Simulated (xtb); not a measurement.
**C2HCl3Zr (SMILES C#[C][Zr]([Cl])([Cl])[Cl]): GFN1-xTB**

We compute a geometry optimisation of C2HCl3Zr. 

The results are computed with xtb 6.7.1.

5 further runs of the same task are left out: 5 set aside as unsound or not needed.

## Step 1: Starting point

C2HCl3Zr has 7 atoms, charge 0, and is taken as a singlet. SMILES: `C#[C][Zr]([Cl])([Cl])[Cl]`. The shape comes from GFN2-xTB, which is rough for such elements, and wasn't checked as a minimum. The run starts from this shape.

Bond lengths: C1–C2 1.210 Å, C2–Zr3 2.174 Å, Zr3–Cl4 2.273 Å, Zr3–Cl5 2.274 Å, Zr3–Cl6 2.273 Å, C1–H7 1.058 Å. Angles: C1–C2–Zr3 174.5°, C2–Zr3–Cl4 117.0°, C2–Zr3–Cl5 113.3°, C2–Zr3–Cl6 115.1°, Cl4–Zr3–Cl5 103.2°, Cl4–Zr3–Cl6 103.5°, Cl5–Zr3–Cl6 103.0°, C2–C1–H7 178.6°.

## Step 2: A structure relaxation at GFN1-xTB

mol.coord reads:

```
$coord
      3.683869901868     -2.484139477127      0.510188259126  c
      1.710466704444     -1.346637733670      0.312390625662  c
     -1.626222713808      0.998361208901     -0.183530201224  zr
     -5.267309216214     -0.995526619714     -1.287640484059  cl
     -1.172782930204      3.979876602029     -3.244017249100  cl
     -2.750156223690      3.312330848505      3.255412297632  cl
      5.422134477605     -3.464283726186      0.637196751963  h
$end
```

Command:

```sh
$ xtb mol.coord --chrg 0 -u 0 --gfn 1 --opt vtight > run.log
```

Standard output:

```text
* xtb version 6.7.1
[...]
          :  # basis functions                  50          :
[...]
          :  # electrons                        34          :
[...]
          :  Hamiltonian                  GFN1-xTB          :
[...]
          :  net charge                          0          :
          :  unpaired electrons                  0          :
[...]
   *** convergence criteria satisfied after 10 iterations ***
[...]
   *** GEOMETRY OPTIMIZATION CONVERGED AFTER 18 ITERATIONS ***
[...]
   *** convergence criteria satisfied after 3 iterations ***
[...]
         ::                     SUMMARY                     ::
         :::::::::::::::::::::::::::::::::::::::::::::::::::::
         :: total energy             -19.043145484688 Eh    ::
         :: gradient norm              0.000104868440 Eh/a0 ::
         :: HOMO-LUMO gap              2.762045507428 eV    ::
         ::.................................................::
         :: SCC energy               -19.216220191130 Eh    ::
         :: -> electrostatic           0.062942691454 Eh    ::
         :: repulsion energy           0.176988693303 Eh    ::
         :: dispersion energy         -0.003913986860 Eh    ::
         :: halogen bond corr.         0.000000000000 Eh    ::
         :: add. restraining           0.000000000000 Eh    ::
         :: total charge              -0.000000000000 e     ::
         :::::::::::::::::::::::::::::::::::::::::::::::::::::
[...]
        17        2.0000           -0.4760432             -12.9538 (HOMO)
        18                         -0.3745399             -10.1917 (LUMO)
[...]
     #   Z sym  total        # sym  WBO       # sym  WBO       # sym  WBO
 ---------------------------------------------------------------------------
     1   6 c    3.984 --     2 c    2.844     7 h    0.968     3 zr   0.147
     2   6 c    3.840 --     1 c    2.844     3 zr   0.974
     3  40 zr   4.485 --     6 cl   1.114     5 cl   1.114     4 cl   1.114
                             2 c    0.974     1 c    0.147
     4  17 cl   1.174 --     3 zr   1.114
     5  17 cl   1.174 --     3 zr   1.114
     6  17 cl   1.174 --     3 zr   1.114
     7   1 h    0.991 --     1 c    0.968
 ---------------------------------------------------------------------------
[...]
          | TOTAL ENERGY              -19.043145484688 Eh   |
          | GRADIENT NORM               0.000104868440 Eh/α |
          | HOMO-LUMO GAP               2.762045507428 eV   |
           -------------------------------------------------
[...]
```

Standard error:

```text
normal termination of xtb
```

Wall time 0.34 s (1 thread of Intel Xeon at 2.70GHz, shared host).

Steps, from the record of the run:

```
step  energy from the first frame kept (eV)
   0                                 0.0000
   1                                -0.0570
   2                                -0.0870
   3                                -0.0893
   4                                -0.0895
   5                                -0.0903
   6                                -0.0909
   7                                -0.0910
   8                                -0.0913
   9                                -0.0913
  10                                -0.0914
  11                                -0.0914
  12                                -0.0915
  13                                -0.0915
  14                                -0.0915
  15                                -0.0915
  16                                -0.0915
  17                                -0.0915
```

After the run. Bond lengths: C1–C2 1.213 Å, C2–Zr3 2.174 Å, Zr3–Cl4 2.289 Å, Zr3–Cl5 2.289 Å, Zr3–Cl6 2.289 Å, C1–H7 1.063 Å. Angles: C1–C2–Zr3 180.0°, C2–Zr3–Cl4 108.5°, C2–Zr3–Cl5 108.5°, C2–Zr3–Cl6 108.5°, Cl4–Zr3–Cl5 110.4°, Cl4–Zr3–Cl6 110.4°, Cl5–Zr3–Cl6 110.4°, C2–C1–H7 180.0°.

## Step 3: What came out

Level: GFN1-xTB.

```
               quantity          value
total energy at the end   -19.04315 Eh
          dipole moment         1.91 D
            HOMO energy      -12.95 eV
            LUMO energy      -10.19 eV
          HOMO–LUMO gap        2.76 eV
      dispersion energy  -10.28 kJ/mol
```

**Reading.** At the final geometry: Bond lengths: C1–C2 1.213 Å, C2–Zr3 2.174 Å, Zr3–Cl4 2.289 Å, Zr3–Cl5 2.289 Å, Zr3–Cl6 2.289 Å, C1–H7 1.063 Å. Angles: C1–C2–Zr3 180.0°, C2–Zr3–Cl4 108.5°, C2–Zr3–Cl5 108.5°, C2–Zr3–Cl6 108.5°, Cl4–Zr3–Cl5 110.4°, Cl4–Zr3–Cl6 110.4°, Cl5–Zr3–Cl6 110.4°, C2–C1–H7 180.0°. The optimisation took 18 steps and changed the energy by -0.092 eV.
